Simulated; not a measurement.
# MoSe: a scan of the volume, part 2 of 3

The task, for MoSe: follow energy and moments against volume.

DFT PBE, scalar-relativistic, plane waves, PAW.

### Step 6. V/V0 = 1, start: ferromagnetic

File input.yaml:

```yaml
crystal:
  lattice:
    - [0.0, 2.8392909712, 2.8392909712]
    - [2.8392909712, 0.0, 2.8392909712]
    - [2.8392909712, 2.8392909712, 0.0]
  atoms:
    - { symbol: Mo, position: [0.0, 0.0, 0.0], spin: 2.0 }
    - { symbol: Se, position: [0.25, 0.25, 0.25] }
basis:
  ecutwfc: 420
kpoints:
  mp_grid: { grid: [12, 12, 12] }
hamiltonian:
  xc: pbe
scf:
  occupations: { method: gaussian, width: 0.1 }
  lower_state_search: "off"
output:
  forces: true
  stress: true
  eigenvalues: true
  populations: true
  write_density: true
  write_potential: true
  elf: true
  volumetric_format: npy
magnetization:
  spin_polarized: true
```

Launch:

```
$ dft run input.yaml --threads 1 --pin off --max-ram 2560MiB --backend cpu --events-out ev --progress --plain --runs-dir out
```

The program printed:

```text
Warning: RAYON_NUM_THREADS=1 ignored (pool sized by the plan → 1); use --threads N
Engine: dft, x86_64-unknown-linux-gnu
Pseudopotentials: kind: paw
Pseudopotential: Mo, paw, valence charge 14, recommended cutoff 420 eV (normal), Mo.paw
Pseudopotential: Se, paw, valence charge 16, recommended cutoff 420 eV (normal), Se.paw
Functional definition: PBE
  parameter kappa = 0.804
  parameter beta = 0.06672455060314922
  exchange = pbe_x(kappa = kappa, mu = beta*pi^2/3)
  correlation = pbe_c(beta = beta)
Crystal: 2 atoms, lattice volume = 45.778 Å³
Basis set: ecut = 420 eV, 893 PW (Γ), exchange–correlation on 54×54×54 points (8 copies of the dense FFT grid, shifted against one another)
Bands: 20, of which v1, the nominal top of the filled ones, is band 15 counted from 1 (14 counted from 0)
Symmetry: 24 space group operations
Space group: F-43m (ITA 216), of the structure as read, at distance tolerance 3.6e-5 Å
Magnetic group: BNS 216.74 (UNI 1576), of the structure as read, at distance tolerance 3.6e-5 Å
k-points: 72 of 1728 (time reversal used)
Non-local potential: Mo, projectors of the file, l = 0: 3, l = 1: 2, l = 2: 2, l = 3: 1
Non-local potential: Se, projectors of the file, l = 0: 2, l = 1: 2, l = 2: 3, l = 3: 1
PAW form: soft (Blöchl's): semilocal exchange-correlation on the pseudo side does not see the compensation charge
PAW one-centre angular grid: Mo, 590 points (default); XC on 64 Gauss nodes
PAW one-centre angular grid: Se, 590 points (default); XC on 64 Gauss nodes
Initial density: superposition of atomic densities (chi_scale 0.1, normalization cell)
Starting moments: Σ|m| = 2 μB on 1 of 2 sites
Initial wavefunctions: pseudopotential atomic-orbital guess
Functional: x = pbe(κ = 0.804, μ = 0.2195149727645171), c = pbe(β = 0.06672455060314922)
SCF iter   1: F=—  HF=-10424.330916 eV  |F-HF|=—  |Δ(HF+E_count)|=         —  Δρ=5.75e-2 (↑5.75e-2 ↓2.94e-2)  dr2=1.72e0  dr2_m=5.84e-1  M=1.385 μB ∫|m|=1.439 μB  β_m=0.30  ethr=3.10e-3  ⟨swp⟩=5.5  Hψ=12895  notcnv=0
preconditioner: auto → Kerker (q_TF=auto, 2.543 Å⁻¹)  [metal: Δε(μ)=0.020 eV  Ē_g=8.785 eV  σ=0.100 eV  W_gap=0.11  n_scr=14 (ndim 8)  ℏωp=19.0 eV  f_vac=0.001  D(μ)=2.04/eV (n_scr^D=14)]
spin=Collinear: Kerker preconditioning applied to the charge; magnetization (m = ρ↑ − ρ↓) channel mixes plain (no charge-response kernel on spin).
SCF iter   2: F=—  HF=-10424.162814 eV  |F-HF|=—  |Δ(HF+E_count)|=   1.68e-1  Δρ=3.86e-2 (↑3.86e-2 ↓2.33e-2)  dr2=6.19e-1  dr2_m=3.03e-1  M=1.340 μB ∫|m|=1.404 μB  β_m=0.30  ethr=3.10e-3  ⟨swp⟩=2.0  Hψ=4600  notcnv=0  defer=81
SCF iter   3: F=—  HF=-10424.092371 eV  |F-HF|=—  |Δ(HF+E_count)|=   7.04e-2  Δρ=2.17e-2 (↑1.84e-2 ↓2.17e-2)  dr2=4.74e-2  dr2_m=1.52e-1  M=1.286 μB ∫|m|=1.365 μB  β_m=0.30  ethr=2.06e-3  ⟨swp⟩=2.0  Hψ=4090  notcnv=0  defer=85
SCF iter   4: F=—  HF=-10424.122147 eV  |F-HF|=—  |Δ(HF+E_count)|=   2.98e-2  Δρ=1.56e-2 (↑1.56e-2 ↓1.33e-2)  dr2=1.15e-2  dr2_m=8.61e-2  M=1.273 μB ∫|m|=1.346 μB  β_m=0.30  ethr=1.58e-4  ⟨swp⟩=2.2  Hψ=6517  notcnv=0  defer=80
SCF iter   5: F=—  HF=-10424.134969 eV  |F-HF|=—  |Δ(HF+E_count)|=   1.28e-2  Δρ=1.07e-2 (↑1.06e-2 ↓1.07e-2)  dr2=1.35e-3  dr2_m=4.75e-2  M=1.249 μB ∫|m|=1.324 μB  β_m=0.30  ethr=3.82e-5  ⟨swp⟩=2.1  Hψ=4057  notcnv=0  defer=80
SCF iter   6: F=—  HF=-10424.144280 eV  |F-HF|=—  |Δ(HF+E_count)|=   9.31e-3  Δρ=8.31e-3 (↑8.31e-3 ↓7.70e-3)  dr2=3.62e-4  dr2_m=2.69e-2  M=1.236 μB ∫|m|=1.309 μB  β_m=0.30  ethr=4.51e-6  ⟨swp⟩=2.0  Hψ=4969  notcnv=0  defer=80
SCF iter   7: F=—  HF=-10424.149423 eV  |F-HF|=—  |Δ(HF+E_count)|=   5.14e-3  Δρ=6.07e-3 (↑5.96e-3 ↓6.07e-3)  dr2=6.31e-5  dr2_m=1.52e-2  M=1.223 μB ∫|m|=1.295 μB  β_m=0.30  ethr=1.21e-6  ⟨swp⟩=2.0  Hψ=4919  notcnv=0  defer=80
Mixer restart at iter 7: flushing history
spin-set hold released at iteration 7 (site moments contracting): the magnetisation degrees of freedom join the quasi-Newton model from the next iteration; the mixer history was flushed
SCF iter   8: F=—  HF=-10424.152464 eV  |F-HF|=—  |Δ(HF+E_count)|=   3.04e-3  Δρ=4.56e-3 (↑4.56e-3 ↓4.56e-3)  dr2=2.26e-5  dr2_m=8.72e-3  M=1.213 μB ∫|m|=1.284 μB  β_m=0.65  ethr=2.10e-7  ⟨swp⟩=2.0  Hψ=5003  notcnv=0  defer=80
SCF iter   9: F=—  HF=-10424.157118 eV  |F-HF|=—  |Δ(HF+E_count)|=   4.65e-3  Δρ=4.67e-4 (↑3.63e-4 ↓4.67e-4)  dr2=2.31e-5  dr2_m=7.04e-5  M=1.177 μB ∫|m|=1.242 μB  β_m=0.66  ethr=7.53e-8  ⟨swp⟩=3.0  Hψ=6770  notcnv=0  defer=80
SCF iter  10: F=—  HF=-10424.157165 eV  |F-HF|=—  |Δ(HF+E_count)|=   4.73e-5  Δρ=2.36e-4 (↑2.30e-4 ↓2.36e-4)  dr2=2.56e-6  dr2_m=2.24e-5  M=1.172 μB ∫|m|=1.236 μB  β_m=0.83  ethr=7.53e-8  ⟨swp⟩=2.0  Hψ=4897  notcnv=0  defer=80
SCF iter  11: F=—  HF=-10424.157213 eV  |F-HF|=—  |Δ(HF+E_count)|=   4.72e-5  Δρ=7.45e-5 (↑5.22e-5 ↓7.45e-5)  dr2=8.25e-7  dr2_m=1.60e-6  M=1.165 μB ∫|m|=1.227 μB  β_m=0.91  ethr=8.53e-9  ⟨swp⟩=2.4  Hψ=5214  notcnv=0  defer=80
SCF iter  12: F=—  HF=-10424.157216 eV  |F-HF|=—  |Δ(HF+E_count)|=   3.20e-6  Δρ=3.64e-5 (↑2.46e-5 ↓3.64e-5)  dr2=2.13e-7  dr2_m=3.69e-7  M=1.163 μB ∫|m|=1.224 μB  β_m=0.96  ethr=2.75e-9  ⟨swp⟩=2.0  Hψ=4905  notcnv=0  defer=80
iter 13 did not close the SCF: its close was put off for a magnetic moment that had not settled (scf_convergence_deferred on its scf_iter line)
SCF iter  13: F=-10424.157217 eV  HF=-10424.157217 eV  |F-HF|=3.45e-9  |Δ(HF+E_count)|=   9.53e-7  Δρ=4.14e-6 (↑3.42e-6 ↓4.14e-6)  dr2=1.51e-8  dr2_m=3.84e-9  M=1.161 μB ∫|m|=1.223 μB  β_m=0.98  ethr=3.33e-10  ⟨swp⟩=11.2  Hψ=20769  notcnv=0
SCF iter  14: F=-10424.157217 eV  HF=-10424.157217 eV  |F-HF|=2.49e-10  |Δ(HF+E_count)|=   9.52e-9  Δρ=1.50e-6 (↑1.50e-6 ↓1.28e-6)  dr2=4.81e-9  dr2_m=1.95e-10  M=1.161 μB ∫|m|=1.223 μB  ethr=5.03e-11  ⟨swp⟩=4.9  Hψ=15282  notcnv=0
SCF 1 converged in 14 iterations: F = -10424.157217 eV  dr2 = 4.81e-9
SCF converged after 14 iterations
Magnetization: 1.1612 μB (15.5806 up, 14.4194 down)
Absolute magnetization: 1.2206 μB (∫|ρ↑−ρ↓|, with the PAW one-centre terms)
Spin contamination: 0.0138 ħ² per cell (⟨S²⟩ above its minimum at these occupations)
Per-site moments (μB) at R_I (Å): [(0.8154469973891437, 1.0142954702904337), (-0.010916600426839817, 1.0142954702904337)]
Free energy (F): -10424.157217 eV
Harris-Foulkes:  -10424.157217 eV  (|F-HF|=2.49e-10)
Internal energy: -10424.145032 eV  (E = F + TS)
E sigma→0 (E₀):  -10424.151125 eV
Entropy (-TS):   -0.012184 eV (-6.092 meV/atom)
Fermi energy:    11.662391 eV
--- Per-component energies (eV) ---
  E_band       = -529.171097
  E_kinetic    = 560.906947
  E_local      = -3716.783339  (includes V_loc(G=0)·N_el)
  E_nonlocal   = -448.426289
  E_hartree    = 1664.359642
  E_xc         = -286.327458
  E_vxc        = -325.433607  (∫ρ·V_xc dr)
  E_paw        = -5114.838654  (= ΣΔE_a)
  E_vpaw       = 71.848020  (= ΣTr[D̂ρ^β])
  E_aug_tail   = -0.000550  (compensation charges beyond the density's cutoff)
  E_ewald      = -3083.035333
  E_smearing   = -0.012184  (= −TS)
  E_closure    = -0.000000  (closes the sum)
  Σ components = -10424.157217   (vs F -10424.157217, Δ=0.00e0)
--- Forces (eV/Å), atoms counted from 1 ---
  atom   1  Mo     0.00000000     0.00000000     0.00000000
  atom   2  Se    -0.00000000     0.00000000    -0.00000000
  max |Σ_I F_I| component: 1.18e-16 eV/Å
--- Stress (GPa, compression-positive) ---
        0.013677       0.000000       0.000000
        0.000000       0.013677      -0.000000
        0.000000      -0.000000       0.013677
  P = ⅓ Tr σ = 0.0137 GPa (0.137 kbar)
--- Band table (eV; the first three rows and the last of 144) ---
  k-point 0 ↑: bands = ["-49.5254", "-37.0406", "-37.0406", "-37.0406", "-37.0284", "-37.0284", "-23.6968", "-23.6968", "-23.6968", "-3.0853", "6.6747", "6.6747", "6.6747", "10.5974", "10.5974", "12.7715", "15.6556", "15.6556", "15.6556", "19.0377"]
  k-point 1 ↑: bands = ["-49.5253", "-37.0406", "-37.0406", "-37.0404", "-37.0284", "-37.0284", "-23.7007", "-23.6974", "-23.6974", "-3.0444", "6.5878", "6.7044", "6.7044", "10.5755", "10.5755", "12.9937", "15.3778", "15.5940", "15.5940", "18.7689"]
  k-point 2 ↑: bands = ["-49.5249", "-37.0405", "-37.0405", "-37.0399", "-37.0284", "-37.0284", "-23.7113", "-23.6990", "-23.6990", "-2.9314", "6.3895", "6.7827", "6.7827", "10.5407", "10.5407", "13.4404", "14.7835", "15.3665", "15.3665", "18.2577"]
  k-point 71 ↓: bands = ["-48.8857", "-37.0430", "-37.0428", "-37.0405", "-37.0332", "-37.0329", "-23.0423", "-23.0196", "-23.0112", "-2.2323", "6.5557", "6.8868", "7.9029", "10.2268", "11.2282", "12.3565", "12.8508", "14.0766", "18.7367", "19.6297"]
--- Löwdin populations: 2 sites ---
  site symbol       q [e]    m [muB]
     0     Mo     13.9076     1.1768
     1     Se     15.9401    -0.0380
  spilling = 0.005079 (of n_electrons = 30.000000)
```

Wall time 19 s (1 thread of Intel Xeon at 2.70GHz, shared host); peak memory 0.45 GiB.

Site by site:

| atom | moment in the atom's sphere (μB) | Löwdin electrons |
| --- | --- | --- |
| Mo1 | 0.82 | 13.91 |
| Se2 | -0.01 | 15.94 |

The Löwdin counts miss 0.15 of the 30 electrons, which the atomic orbitals do not span, so they are no charges.

The maps below are laid out on this run's own conventional cell (a, b, c = 5.679, 5.679, 5.679 Å).

Density in a lattice plane of the grid's cell (edges 5.68 and 5.68 Å, at 0.000 of the third edge), which holds Mo.

Ten even steps from '0' (0.02 e/Å³) to '9' (6.48 e/Å³):
```
996310000000000000001369
653100000000000000000135
211000000000000000000011
000000000000000000000000
000000000000000000000000
000000000000000000000000
000000000011211000000000
000000000135653100000000
000000001369996310000000
000000001489998410000000
000000001369996310000000
000000000135653100000000
000000000011211000000000
000000000000000000000000
000000000000000000000000
000000000000000000000000
211000000000000000000011
653100000000000000000135
996310000000000000001369
998410000000000000001489
```
Columns run along the first of these edges and rows up along the second, over one cell in 24 and 20 even steps from the bottom left corner. Atoms in the plane (fractional): Mo at (0.00, 0.00), Mo at (0.50, 0.50).

ELF in the same plane.

Values, 12 rows by 12 columns:
```
0.73 0.66 0.27 0.22 0.15 0.05 0.03 0.05 0.15 0.22 0.27 0.66
0.49 0.27 0.23 0.37 0.30 0.15 0.10 0.15 0.30 0.37 0.23 0.27
0.21 0.22 0.37 0.48 0.37 0.22 0.21 0.22 0.37 0.48 0.37 0.22
0.10 0.15 0.30 0.37 0.23 0.27 0.49 0.27 0.23 0.37 0.30 0.15
0.03 0.05 0.15 0.22 0.27 0.66 0.73 0.66 0.27 0.22 0.15 0.05
0.01 0.03 0.10 0.21 0.49 0.73 0.25 0.73 0.49 0.21 0.10 0.03
0.03 0.05 0.15 0.22 0.27 0.66 0.73 0.66 0.27 0.22 0.15 0.05
0.10 0.15 0.30 0.37 0.23 0.27 0.49 0.27 0.23 0.37 0.30 0.15
0.21 0.22 0.37 0.48 0.37 0.22 0.21 0.22 0.37 0.48 0.37 0.22
0.49 0.27 0.23 0.37 0.30 0.15 0.10 0.15 0.30 0.37 0.23 0.27
0.73 0.66 0.27 0.22 0.15 0.05 0.03 0.05 0.15 0.22 0.27 0.66
0.25 0.73 0.49 0.21 0.10 0.03 0.01 0.03 0.10 0.21 0.49 0.73
```
Columns run along the first of these edges and rows up along the second, over one cell in 12 and 12 even steps from the bottom left corner. Atoms in the plane (fractional): Mo at (0.00, 0.00), Mo at (0.50, 0.50).

Both are smooth fields of the valence electrons: close to the nuclei they are not physical.

Spin density (up less down) in a lattice plane of the grid's cell (edges 5.68 and 5.68 Å, at 0.000 of the third edge), which holds Mo.

Values in e/Å³, 12 rows by 12 columns:
```
0.37 0.18 0.09 0.02 0.00 0.00 0.00 0.00 0.00 0.02 0.09 0.18
0.21 0.09 0.02 0.01 0.00 0.00 0.01 0.00 0.00 0.01 0.02 0.09
0.04 0.02 0.01 0.00 0.01 0.02 0.04 0.02 0.01 0.00 0.01 0.02
0.01 0.00 0.00 0.01 0.02 0.09 0.21 0.09 0.02 0.01 0.00 0.00
0.00 0.00 0.00 0.02 0.09 0.18 0.37 0.18 0.09 0.02 0.00 0.00
0.00 0.00 0.01 0.04 0.21 0.37 0.26 0.37 0.21 0.04 0.01 0.00
0.00 0.00 0.00 0.02 0.09 0.18 0.37 0.18 0.09 0.02 0.00 0.00
0.01 0.00 0.00 0.01 0.02 0.09 0.21 0.09 0.02 0.01 0.00 0.00
0.04 0.02 0.01 0.00 0.01 0.02 0.04 0.02 0.01 0.00 0.01 0.02
0.21 0.09 0.02 0.01 0.00 0.00 0.01 0.00 0.00 0.01 0.02 0.09
0.37 0.18 0.09 0.02 0.00 0.00 0.00 0.00 0.00 0.02 0.09 0.18
0.26 0.37 0.21 0.04 0.01 0.00 0.00 0.00 0.01 0.04 0.21 0.37
```
Columns run along the first of these edges and rows up along the second, over one cell in 12 and 12 even steps from the bottom left corner. Atoms in the plane (fractional): Mo at (0.00, 0.00), Mo at (0.50, 0.50).

The highest ELF values outside the cores: 0.79 in the shell around Se, 0.8 Å from Se.

Result: -5212.0756 eV/atom at zero smearing, pressure 0.01 GPa and no gap on the mesh. Site moments in spheres: Mo +0.82 μB; cell moment 1.16 μB.

### Step 7. V/V0 = 1.04, start: ferromagnetic

Changes to input.yaml since step 6:

```diff
@@ -2,5 +2,5 @@
   lattice:
-    - [0.0, 2.8392909712, 2.8392909712]
-    - [2.8392909712, 0.0, 2.8392909712]
-    - [2.8392909712, 2.8392909712, 0.0]
+    - [0.0, 2.8766543477, 2.8766543477]
+    - [2.8766543477, 0.0, 2.8766543477]
+    - [2.8766543477, 2.8766543477, 0.0]
   atoms:
@@ -22,6 +22,2 @@
   populations: true
-  write_density: true
-  write_potential: true
-  elf: true
-  volumetric_format: npy
 magnetization:
```

Launch:

```
$ dft run input.yaml --threads 1 --pin off --max-ram 2560MiB --backend cpu --events-out ev --progress --plain --runs-dir out
```

The program printed:

```text
[... 46 lines left out ...]
SCF 1 converged in 14 iterations: F = -10424.136343 eV  dr2 = 1.11e-9
SCF converged after 14 iterations
Magnetization: 1.2414 μB (15.6207 up, 14.3793 down)
Absolute magnetization: 1.3088 μB (∫|ρ↑−ρ↓|, with the PAW one-centre terms)
Spin contamination: 0.0141 ħ² per cell (⟨S²⟩ above its minimum at these occupations)
Per-site moments (μB) at R_I (Å): [(0.8855416003585159, 1.027642993993751), (-0.015194245507122922, 1.027642993993751)]
Free energy (F): -10424.136343 eV
Harris-Foulkes:  -10424.136343 eV  (|F-HF|=2.33e-10)
Internal energy: -10424.124908 eV  (E = F + TS)
E sigma→0 (E₀):  -10424.130626 eV
Entropy (-TS):   -0.011435 eV (-5.718 meV/atom)
Fermi energy:    11.088737 eV
--- Per-component energies (eV) ---
  E_band       = -545.943434
  E_kinetic    = 559.154708
  E_local      = -3778.779936  (includes V_loc(G=0)·N_el)
  E_nonlocal   = -448.478879
  E_hartree    = 1687.394218
  E_xc         = -285.604682
  E_vxc        = -324.454959  (∫ρ·V_xc dr)
  E_paw        = -5114.818405  (= ΣΔE_a)
  E_vpaw       = 71.828967  (= ΣTr[D̂ρ^β])
  E_aug_tail   = -0.000552  (compensation charges beyond the density's cutoff)
  E_ewald      = -3042.991380
  E_smearing   = -0.011435  (= −TS)
  E_closure    = 0.000000  (closes the sum)
  Σ components = -10424.136343   (vs F -10424.136343, Δ=0.00e0)
--- Forces (eV/Å), atoms counted from 1 ---
  atom   1  Mo     0.00000000    -0.00000000     0.00000000
  atom   2  Se    -0.00000000     0.00000000    -0.00000000
  max |Σ_I F_I| component: 7.63e-17 eV/Å
--- Stress (GPa, compression-positive) ---
       -3.546286       0.000000       0.000000
        0.000000      -3.546286      -0.000000
        0.000000      -0.000000      -3.546286
  P = ⅓ Tr σ = -3.5463 GPa (-35.463 kbar)
--- Band table (eV; the first three rows and the last of 144) ---
  k-point 0 ↑: bands = ["-50.1934", "-37.5996", "-37.5996", "-37.5996", "-37.5890", "-37.5890", "-24.3541", "-24.3541", "-24.3541", "-3.5196", "6.2193", "6.2193", "6.2193", "9.9945", "9.9945", "12.0579", "14.8211", "14.8211", "14.8211", "18.2381"]
  k-point 1 ↑: bands = ["-50.1933", "-37.5995", "-37.5995", "-37.5994", "-37.5890", "-37.5890", "-24.3573", "-24.3546", "-24.3546", "-3.4820", "6.1341", "6.2470", "6.2470", "9.9751", "9.9751", "12.2711", "14.5574", "14.7552", "14.7552", "17.9932"]
  k-point 2 ↑: bands = ["-50.1930", "-37.5995", "-37.5995", "-37.5990", "-37.5890", "-37.5890", "-24.3659", "-24.3559", "-24.3559", "-3.3784", "5.9390", "6.3202", "6.3202", "9.9447", "9.9447", "12.6969", "13.9966", "14.5276", "14.5276", "17.5285"]
  k-point 71 ↓: bands = ["-49.5087", "-37.6031", "-37.6029", "-37.6011", "-37.5945", "-37.5943", "-23.6396", "-23.6211", "-23.6141", "-2.7431", "6.1203", "6.3928", "7.3640", "9.7525", "10.6828", "11.7712", "12.1991", "13.3752", "17.9457", "18.8254"]
--- Löwdin populations: 2 sites ---
  site symbol       q [e]    m [muB]
     0     Mo     13.8675     1.2607
     1     Se     15.9813    -0.0429
  spilling = 0.005040 (of n_electrons = 30.000000)
```

Wall time 19 s (1 thread of Intel Xeon at 2.70GHz, shared host); peak memory 0.45 GiB.

This run gives -5212.0653 eV/atom at zero smearing, pressure -3.55 GPa and no gap on the mesh. Site moments in spheres: Mo +0.89 μB; cell moment 1.24 μB.

(Part 2 of 3 ends here.)
